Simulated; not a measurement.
# Sc2Pt: from a guess to a relaxed structure, part 2 of 2

Aim: relax a trial structure of Sc2Pt and see where it ends.

DFT PBE, scalar-relativistic, plane waves, PAW.

## 5. Final relaxation

The end of the coarse run is made exact in the group found at a tolerance of 0.06 Å and reduced to its primitive cell.

The input, input.yaml:

```yaml
crystal:
  lattice:
    - [0.0, 3.2334640441, 3.2334640441]
    - [3.2334640441, 0.0, 3.2334640441]
    - [3.2334640441, 3.2334640441, 0.0]
  atoms:
    - { symbol: Sc, position: [0.25, 0.25, 0.25] }
    - { symbol: Sc, position: [0.75, 0.75, 0.75] }
    - { symbol: Pt, position: [0.0, 0.0, 0.0] }
basis:
  ecutwfc: 420
kpoints:
  mp_grid: { grid: [12, 12, 12] }
hamiltonian:
  xc: pbe
scf:
  occupations: { method: gaussian, width: 0.1 }
output:
  forces: true
  stress: true
  eigenvalues: true
  write_density: true
  write_potential: true
  elf: true
  volumetric_format: npy
relax:
  adjacent_minimum: "off"
  f_tol: 0.01
  max_steps: 80
  cell: { stress_tol: 0.05 }
```

Run with:

```console
dft run input.yaml --threads 1 --pin off --max-ram 2560MiB --backend cpu --events-out ev --progress --plain --runs-dir out
```

What it wrote:

```text
Warning: RAYON_NUM_THREADS=1 ignored (pool sized by the plan → 1); use --threads N
Engine: dft, aarch64-unknown-linux-gnu
Pseudopotentials: kind: paw
Pseudopotential: Sc, paw, valence charge 11, recommended cutoff 420 eV (normal), Sc.paw
Pseudopotential: Pt, paw, valence charge 18, recommended cutoff 420 eV (normal), Pt.paw
Functional definition: PBE
  parameter kappa = 0.804
  parameter beta = 0.06672455060314922
  exchange = pbe_x(kappa = kappa, mu = beta*pi^2/3)
  correlation = pbe_c(beta = beta)
Crystal: 3 atoms, lattice volume = 67.614 Å³
Basis set: ecut = 420 eV, 1363 PW (Γ), exchange–correlation on 64×64×64 points (8 copies of the dense FFT grid, shifted against one another)
Bands: 24, of which v1, the nominal top of the filled ones, is band 20 counted from 1 (19 counted from 0)
Symmetry: 48 space group operations
Space group: Fm-3m (ITA 225), of the structure as read, at distance tolerance 4.1e-5 Å
k-points: 72 of 1728
Non-local potential: Sc, projectors of the file, l = 0: 3, l = 1: 2, l = 2: 3, l = 3: 1
Non-local potential: Pt, projectors of the file, l = 0: 3, l = 1: 2, l = 2: 2, l = 3: 1
PAW form: soft (Blöchl's): semilocal exchange-correlation on the pseudo side does not see the compensation charge
PAW one-centre angular grid: Sc, 590 points (default); XC on 64 Gauss nodes
PAW one-centre angular grid: Pt, 590 points (default); XC on 64 Gauss nodes
Initial density: superposition of atomic densities (neutral atoms: chi_scale 0, normalization atom), corrected by the library's trained network
Initial wavefunctions: pseudopotential atomic-orbital guess
Functional: x = pbe(κ = 0.804, μ = 0.2195149727645171), c = pbe(β = 0.06672455060314922)
SCF iter   1: F=—  HF=-16797.177654 eV  |F-HF|=—  |Δ(HF+E_count)|=         —  Δρ=3.17e-3  dr2=8.93e-3  ethr=1.77e-3  ⟨swp⟩=4.0  Hψ=5873  notcnv=0
preconditioner: auto → Kerker (q_TF=auto, 2.500 Å⁻¹)  [metal: Δε(μ)=0.053 eV  Ē_g=4.223 eV  σ=0.100 eV  W_gap=0.29  n_scr=14 (ndim 8)  ℏωp=18.1 eV  f_vac=0.001  D(μ)=2.71/eV (n_scr^D=14)]
SCF iter   2: F=—  HF=-16797.177331 eV  |F-HF|=—  |Δ(HF+E_count)|=   3.23e-4  Δρ=1.33e-3  dr2=5.77e-4  ethr=2.23e-5  ⟨swp⟩=2.3  Hψ=2795  notcnv=0
SCF iter   3: F=—  HF=-16797.177537 eV  |F-HF|=—  |Δ(HF+E_count)|=   2.06e-4  Δρ=7.64e-4  dr2=2.14e-4  ethr=1.44e-6  ⟨swp⟩=1.1  Hψ=1733  notcnv=0
SCF iter   4: F=—  HF=-16797.177666 eV  |F-HF|=—  |Δ(HF+E_count)|=   1.29e-4  Δρ=9.61e-5  dr2=5.73e-6  ethr=5.36e-7  ⟨swp⟩=2.0  Hψ=2296  notcnv=0
SCF iter   5: F=—  HF=-16797.177674 eV  |F-HF|=—  |Δ(HF+E_count)|=   8.04e-6  Δρ=2.28e-5  dr2=6.07e-7  ethr=1.43e-8  ⟨swp⟩=2.0  Hψ=2308  notcnv=0
SCF iter   6: F=-16797.177674 eV  HF=-16797.177674 eV  |F-HF|=2.69e-9  |Δ(HF+E_count)|=   1.15e-7  Δρ=8.38e-6  dr2=9.85e-8  ethr=2.50e-10  ⟨swp⟩=8.5  Hψ=10803  notcnv=0
SCF 1 converged in 6 iterations: F = -16797.177674 eV  dr2 = 9.85e-8
relax step   1: F+E_penalty+E_count = -16797.17767378 eV  Δ(F+E_penalty+E_count) = +0.000e0 eV  max|allowed force component| = 2.467e-17 eV/Å  Δτ_max = 0.0000 Å  P = -0.146 GPa  Ω = 67.614 Å³  (6 SCF iters, dr2 threshold 1.00e-7 eV, accepted)
Crystal: 3 atoms, lattice volume = 67.378 Å³
Initial density: handed on by an earlier stage of this run
Initial wavefunctions: those handed on with the density
iter 1 solved again at ethr=1.20e-6 eV; its pass at ethr=3.10e-3 eV (dr2=4.81e-4 eV) is discarded
SCF iter   1: F=—  HF=-16797.177791 eV  |F-HF|=—  |Δ(HF+E_count)|=         —  Δρ=6.42e-4  dr2=5.50e-4  ethr=1.20e-6  ⟨swp⟩=2.3  Hψ=9151  notcnv=0
preconditioner: auto → Kerker (q_TF=auto, 2.501 Å⁻¹)  [metal: Δε(μ)=0.052 eV  Ē_g=4.263 eV  σ=0.100 eV  W_gap=0.28  n_scr=14 (ndim 8)  ℏωp=18.1 eV  f_vac=0.001  D(μ)=2.67/eV (n_scr^D=14)]
SCF iter   2: F=—  HF=-16797.177705 eV  |F-HF|=—  |Δ(HF+E_count)|=   8.54e-5  Δρ=1.89e-4  dr2=1.29e-5  ethr=1.20e-6  ⟨swp⟩=2.0  Hψ=2307  notcnv=0
SCF iter   3: F=—  HF=-16797.177708 eV  |F-HF|=—  |Δ(HF+E_count)|=   2.62e-6  Δρ=9.30e-5  dr2=3.21e-6  ethr=3.22e-8  ⟨swp⟩=2.0  Hψ=2757  notcnv=0
SCF iter   4: F=—  HF=-16797.177708 eV  |F-HF|=—  |Δ(HF+E_count)|=   5.30e-8  Δρ=1.03e-5  dr2=1.09e-7  ethr=8.04e-9  ⟨swp⟩=2.0  Hψ=3104  notcnv=0
SCF iter   5: F=-16797.177708 eV  HF=-16797.177708 eV  |F-HF|=4.16e-9  |Δ(HF+E_count)|=   2.81e-8  Δρ=4.32e-6  dr2=2.17e-8  ethr=1.33e-10  ⟨swp⟩=7.0  Hψ=9230  notcnv=0
SCF 2 converged in 5 iterations: F = -16797.177708 eV  dr2 = 2.17e-8
relax step   2: F+E_penalty+E_count = -16797.17770806 eV  Δ(F+E_penalty+E_count) = -3.428e-5 eV  max|allowed force component| = 4.318e-17 eV/Å  Δτ_max = 0.0000 Å  P = +0.174 GPa  Ω = 67.378 Å³  energy of the carried Pulay correction = +5.422e-5 eV  (5 SCF iters, dr2 threshold 5.31e-8 eV, rejected (line search))
Crystal: 3 atoms, lattice volume = 67.506 Å³
iter 1 solved again at ethr=3.50e-7 eV; its pass at ethr=3.10e-3 eV (dr2=1.40e-4 eV) is discarded
SCF iter   1: F=—  HF=-16797.177765 eV  |F-HF|=—  |Δ(HF+E_count)|=         —  Δρ=3.47e-4  dr2=1.62e-4  ethr=3.50e-7  ⟨swp⟩=2.5  Hψ=9153  notcnv=0
preconditioner: auto → Kerker (q_TF=auto, 2.500 Å⁻¹)  [metal: Δε(μ)=0.051 eV  Ē_g=4.269 eV  σ=0.100 eV  W_gap=0.28  n_scr=14 (ndim 8)  ℏωp=18.1 eV  f_vac=0.001  D(μ)=2.67/eV (n_scr^D=14)]
SCF iter   2: F=—  HF=-16797.177745 eV  |F-HF|=—  |Δ(HF+E_count)|=   1.96e-5  Δρ=1.03e-4  dr2=3.68e-6  ethr=3.50e-7  ⟨swp⟩=2.0  Hψ=2306  notcnv=0
SCF iter   3: F=—  HF=-16797.177748 eV  |F-HF|=—  |Δ(HF+E_count)|=   2.51e-6  Δρ=5.05e-5  dr2=9.18e-7  ethr=9.19e-9  ⟨swp⟩=2.0  Hψ=2912  notcnv=0
SCF iter   4: F=—  HF=-16797.177748 eV  |F-HF|=—  |Δ(HF+E_count)|=   5.54e-8  Δρ=4.27e-6  dr2=1.18e-8  ethr=2.30e-9  ⟨swp⟩=2.0  Hψ=3104  notcnv=0
SCF iter   5: F=—  HF=-16797.177748 eV  |F-HF|=—  |Δ(HF+E_count)|=   3.18e-9  Δρ=1.44e-6  dr2=2.28e-9  ethr=2.95e-11  ⟨swp⟩=2.0  Hψ=3184  notcnv=0
SCF iter   6: F=—  HF=-16797.177748 eV  |F-HF|=—  |Δ(HF+E_count)|=  1.60e-10  Δρ=5.53e-7  dr2=5.24e-10  ethr=5.69e-12  ⟨swp⟩=2.2  Hψ=2237  notcnv=0
SCF iter   7: F=—  HF=-16797.177748 eV  |F-HF|=—  |Δ(HF+E_count)|=  5.82e-11  Δρ=2.43e-7  dr2=7.94e-11  ethr=1.31e-12  ⟨swp⟩=2.0  Hψ=2254  notcnv=0
SCF iter   8: F=-16797.177748 eV  HF=-16797.177748 eV  |F-HF|=0.00e0  |Δ(HF+E_count)|=  1.46e-11  Δρ=4.28e-8  dr2=9.74e-13  ethr=1.00e-12  ⟨swp⟩=5.0  Hψ=6974  notcnv=0
SCF 3 converged in 8 iterations: F = -16797.177748 eV  dr2 = 9.74e-13
relax step   3: F+E_penalty+E_count = -16797.17774765 eV  Δ(F+E_penalty+E_count) = -7.387e-5 eV  max|allowed force component| = 3.161e-17 eV/Å  Δτ_max = 0.0000 Å  P = -0.000 GPa  Ω = 67.506 Å³  energy of the carried Pulay correction = +2.474e-5 eV  (8 SCF iters, accepted)
Initial wavefunctions: pseudopotential atomic-orbital guess (no wavefunctions were taken with the density)
iter 1 solved again at ethr=4.11e-8 eV; its pass at ethr=3.10e-3 eV (dr2=1.64e-5 eV) is discarded
SCF iter   1: F=—  HF=-16797.177720 eV  |F-HF|=—  |Δ(HF+E_count)|=         —  Δρ=3.29e-6  dr2=1.19e-9  ethr=4.11e-8  ⟨swp⟩=3.0  Hψ=10585  notcnv=0
eigensolver tolerance schedule: the retry pair's looser diagonalisation over-reported the residual by 13842.42 of it (diagonalisation noise at 0.22 of the residual, at the tolerance the schedule requests for it); recorded, not acted on — ethr = c·dr2/N_el stays at c = 1.0e-1
preconditioner: auto → Kerker (q_TF=auto, 2.500 Å⁻¹)  [metal: Δε(μ)=0.051 eV  Ē_g=4.265 eV  σ=0.100 eV  W_gap=0.28  n_scr=14 (ndim 8)  ℏωp=18.1 eV  f_vac=0.001  D(μ)=2.67/eV (n_scr^D=14)]
SCF iter   2: F=—  HF=-16797.177722 eV  |F-HF|=—  |Δ(HF+E_count)|=   2.05e-6  Δρ=1.68e-6  dr2=4.12e-10  ethr=2.97e-12  ⟨swp⟩=3.0  Hψ=4139  notcnv=0
SCF iter   3: F=—  HF=-16797.177722 eV  |F-HF|=—  |Δ(HF+E_count)|=  1.64e-10  Δρ=5.99e-7  dr2=8.16e-11  ethr=1.03e-12  ⟨swp⟩=2.0  Hψ=3090  notcnv=0
SCF iter   4: F=-16797.177722 eV  HF=-16797.177722 eV  |F-HF|=1.09e-11  |Δ(HF+E_count)|=  2.55e-11  Δρ=1.34e-7  dr2=1.26e-11  ethr=1.00e-12  ⟨swp⟩=5.3  Hψ=7158  notcnv=0
SCF 4 converged in 4 iterations: F = -16797.177722 eV  dr2 = 1.26e-11
relax step   4: F+E_penalty+E_count = -16797.17772225 eV  Δ(F+E_penalty+E_count) = +2.539e-5 eV  max|allowed force component| = 2.313e-17 eV/Å  Δτ_max = 0.0000 Å  P = -0.000 GPa  Ω = 67.506 Å³  stress off target by 3.20e-4 GPa  SCF on the basis re-selected at this cell (its energy is not comparable with the rows above)  (4 SCF iters)
basis re-selected at this cell: Δ(F+E_penalty+E_count) = +2.539e-5 eV, ΔP = +0.000 GPa vs the last step (what re-selecting the basis moved, of the pressure what is left beyond the Pulay correction that the steps carried, after the strain that the cell walked since its last selection, with what the two solves' SCF thresholds leave and, on support functions, any second-order correction that the steps lacked; it is no measure of the basis error at this ecutwfc). This SCF's stress stands 3.20e-4 GPa from its target on what of the cell is left free (relax.cell.stress_tol is 5.00e-2 GPa) and its largest allowed force component is 2.31e-17 eV/Å (relax.f_tol is 1.00e-2 eV/Å): within both
SCF converged after 4 iterations
Free energy (F): -16797.177722 eV
Harris-Foulkes:  -16797.177722 eV  (|F-HF|=1.09e-11)
Internal energy: -16797.164383 eV  (E = F + TS)
E sigma→0 (E₀):  -16797.171053 eV
Entropy (-TS):   -0.013339 eV (-4.446 meV/atom)
Fermi energy:    11.965351 eV
--- Per-component energies (eV) ---
  E_band       = -629.013275
  E_kinetic    = 1159.913285
  E_local      = -4114.978100  (includes V_loc(G=0)·N_el)
  E_nonlocal   = 362.172926
  E_hartree    = 1523.891152
  E_xc         = -471.930365
  E_vxc        = -563.027701  (∫ρ·V_xc dr)
  E_paw        = -11364.330568  (= ΣΔE_a)
  E_vpaw       = -520.876406  (= ΣTr[D̂ρ^β])
  E_aug_tail   = 0.000203  (compensation charges beyond the density's cutoff)
  E_ewald      = -3891.902916
  E_smearing   = -0.013339  (= −TS)
  E_closure    = -0.000000  (closes the sum)
  Σ components = -16797.177722   (vs F -16797.177722, Δ=0.00e0)
--- Forces (eV/Å), atoms counted from 1 ---
  atom   1  Sc    -0.00000000     0.00000000     0.00000000
  atom   2  Sc    -0.00000000    -0.00000000    -0.00000000
  atom   3  Pt    -0.00000000     0.00000000    -0.00000000
  max |Σ_I F_I| component: 3.70e-17 eV/Å
--- Stress (GPa, compression-positive) ---
       -0.000320       0.000000       0.000000
        0.000000      -0.000320       0.000000
       -0.000000      -0.000000      -0.000320
  P = ⅓ Tr σ = -0.0003 GPa (-0.003 kbar)
--- Band table (eV; the first three rows and the last of 72) ---
  k-point 0: bands = ["-86.8827", "-41.0773", "-41.0773", "-41.0773", "-37.8598", "-37.7924", "-16.5509", "-16.5509", "-16.5509", "-16.3624", "-16.3624", "-16.3624", "5.3960", "8.0392", "8.0392", "8.2467", "8.2467", "8.2467", "11.2557", "11.2557", "11.2557", "13.1185", "13.1185", "15.1679"]
  k-point 1: bands = ["-86.8827", "-41.0775", "-41.0773", "-41.0773", "-37.8583", "-37.7935", "-16.5478", "-16.5478", "-16.5476", "-16.3671", "-16.3657", "-16.3657", "5.4809", "8.0537", "8.0537", "8.2307", "8.2437", "8.2437", "11.1784", "11.3037", "11.3037", "13.1220", "13.1220", "15.0399"]
  k-point 2: bands = ["-86.8827", "-41.0782", "-41.0773", "-41.0773", "-37.8541", "-37.7968", "-16.5386", "-16.5386", "-16.5381", "-16.3803", "-16.3754", "-16.3754", "5.7275", "8.0922", "8.0922", "8.1920", "8.2383", "8.2383", "10.9567", "11.4395", "11.4395", "13.1387", "13.1387", "14.7160"]
  k-point 71: bands = ["-86.8827", "-41.0797", "-41.0797", "-41.0776", "-37.8226", "-37.8226", "-16.5957", "-16.5831", "-16.4585", "-16.4585", "-16.3378", "-16.3330", "7.8651", "7.8651", "7.9628", "8.0571", "8.2994", "8.5657", "11.0306", "11.0306", "12.4626", "12.8631", "12.8631", "13.1062"]
--- Relaxed structure (3 steps of the walk, 2 accepted, 1 SCFs on fresh bases) ---
  F+E_penalty+E_count = -16797.17772225 eV   max|allowed force component| = 2.313e-17 eV/Å   (the final SCF, on the basis selected at the relaxed cell)
  cell:  # Å, volume = 67.5062 Å³
    - [-3.1846075205597433e-35, 3.231750816256325, 3.231750816256325]
    - [3.231750816256325, -1.2738430082238975e-34, 3.231750816256325]
    - [3.231750816256325, 3.231750816256325, 1.464919459457482e-34]
  atoms:
    - { symbol: Sc, position: [0.25, 0.25, 0.25] }
    - { symbol: Sc, position: [0.75, 0.75, 0.75] }
    - { symbol: Pt, position: [-4.3430942748374905e-36, 5.066943320643739e-36, 4.032873255206241e-36] }
```

Run time: 30 s. Hardware: 1 thread of Arm Neoverse V1, shared host; peak memory 0.41 GiB.

The steps of the relaxation:

```
step  E - E(step 1) (eV/cell)  largest force component (eV/Å)  pressure (GPa)  volume (Å³)
   1                   0.0000                          0.0000           -0.15        67.61
   2                   0.0000                          0.0000            0.17        67.38
   3                  -0.0001                          0.0000            0.00        67.51
   4                   0.0000                          0.0000            0.00        67.51
```

Step 1 is the start. Step 4 repeats the geometry before it on a plane-wave basis chosen anew for that cell, so its energy need not be comparable with the rows above. Step 2 was tried and not accepted.

Lengths and angles in the start's conventional setting:

|  | before | after | change |
| --- | --- | --- | --- |
| a (Å) | 6.467 | 6.464 | -0.1 % |
| b (Å) | 6.467 | 6.464 | -0.1 % |
| c (Å) | 6.467 | 6.464 | -0.1 % |
| volume (Å³/atom) | 22.54 | 22.50 | -0.2 % |
| shortest distance (Å) | 2.800 | 2.799 | -0.1 % |
| space group (0.01 Å) | Fm-3m | Fm-3m | same |

The run keeps the 48 symmetry operations of the start, so it could not have lowered the symmetry.

The maps below are laid out on this run's own conventional cell (a, b, c = 6.464, 6.464, 6.464 Å).

Density in a lattice plane of the grid's cell (edges 6.46 and 6.46 Å, at 0.250 of the third edge), which holds Sc.

Values in e/Å³, 12 rows by 12 columns:
```
0.14 0.14 0.17 0.25 0.17 0.14 0.14 0.14 0.17 0.25 0.17 0.14
0.12 0.17 1.49 3.97 1.50 0.17 0.12 0.17 1.49 3.96 1.50 0.17
0.11 0.25 3.96 7.44 3.97 0.25 0.11 0.25 3.97 7.44 3.96 0.25
0.12 0.17 1.50 3.96 1.49 0.17 0.12 0.17 1.50 3.97 1.49 0.17
0.14 0.14 0.17 0.25 0.17 0.14 0.14 0.14 0.17 0.25 0.17 0.14
0.15 0.14 0.12 0.11 0.12 0.14 0.15 0.14 0.12 0.11 0.12 0.14
0.14 0.14 0.17 0.25 0.17 0.14 0.14 0.14 0.17 0.25 0.17 0.14
0.12 0.17 1.49 3.96 1.50 0.17 0.12 0.17 1.49 3.97 1.50 0.17
0.11 0.25 3.97 7.44 3.96 0.25 0.11 0.25 3.96 7.44 3.97 0.25
0.12 0.17 1.50 3.97 1.49 0.17 0.12 0.17 1.50 3.96 1.49 0.17
0.14 0.14 0.17 0.25 0.17 0.14 0.14 0.14 0.17 0.25 0.17 0.14
0.15 0.14 0.12 0.11 0.12 0.14 0.15 0.14 0.12 0.11 0.12 0.14
```
Columns run along the first of these edges and rows up along the second, over one cell in 12 and 12 even steps from the bottom left corner. Atoms in the plane (fractional): Sc at (0.25, 0.25), Sc at (0.75, 0.75), Sc at (0.25, 0.75), Sc at (0.75, 0.25).

ELF in the same plane.

Ten even steps from ' ' (0.04) to '@' (0.71):
```
****++==::      ::==++******++==::      ::==++**
**++--......::......--++**++--......::......--++
++--....**@@@@@@**....--++--....**@@@@@@**....--
::..  ++@@%%++%%@@++  ..::..  ++@@%%++%%@@++  ..
..  ..##@@==  ==@@##    ..    ##@@==  ==@@##..  
::..  ++@@%%++%%@@++  ..::..  ++@@%%++%%@@++  ..
++--....**@@@@@@**....--++--....**@@@@@@**....--
**++--......::......--++**++--......::......--++
****++==::      ::==++******++==::      ::==++**
********==::..::==**************==::..::==******
****++==::      ::==++******++==::      ::==++**
**++--......::......--++**++--......::......--++
++--....**@@@@@@**....--++--....**@@@@@@**....--
::..  ++@@%%++%%@@++  ..::..  ++@@%%++%%@@++  ..
..    ##@@==  ==@@##..  ..  ..##@@==  ==@@##    
::..  ++@@%%++%%@@++  ..::..  ++@@%%++%%@@++  ..
++--....**@@@@@@**....--++--....**@@@@@@**....--
**++--......::......--++**++--......::......--++
****++==::      ::==++******++==::      ::==++**
********==::..::==**************==::..::==******
```
Columns run along the first of these edges and rows up along the second, over one cell in 24 and 20 even steps from the bottom left corner. Atoms in the plane (fractional): Sc at (0.25, 0.25), Sc at (0.75, 0.75), Sc at (0.25, 0.75), Sc at (0.75, 0.25).

Both are smooth fields of the valence electrons: close to the nuclei they are not physical.

The highest ELF values outside the cores: 0.50 between the atoms, 1.8 Å from Pt.

## 6. Results

The summary covers parts 1 to 2. Changes of volume or cell count from the first structure of part 1.

```
                              quantity                                                                      value
symmetry at the end (tolerance 0.05 Å)                                                space group Fm-3m (No. 225)
                     conventional cell  a = 6.464 Å, b = 6.464 Å, c = 6.464 Å, α = 90.00°, β = 90.00°, γ = 90.00°
                                volume                                                              22.50 Å³/atom
              energy over the elements                                                              -0.84 eV/atom
                       gap on the mesh                                                               none (metal)
```

In words: The space group Fm-3m (No. 225) is kept, and the volume per atom grows by 26.3 % from the first guess. A negative formation energy is needed for stability but isn't enough; other structures and compounds were not set against it here. No finished test with a distortion of lower symmetry is shown, so the end may be a saddle point. Spin-orbit coupling is left out for Pt. Other magnetic orders were not searched.
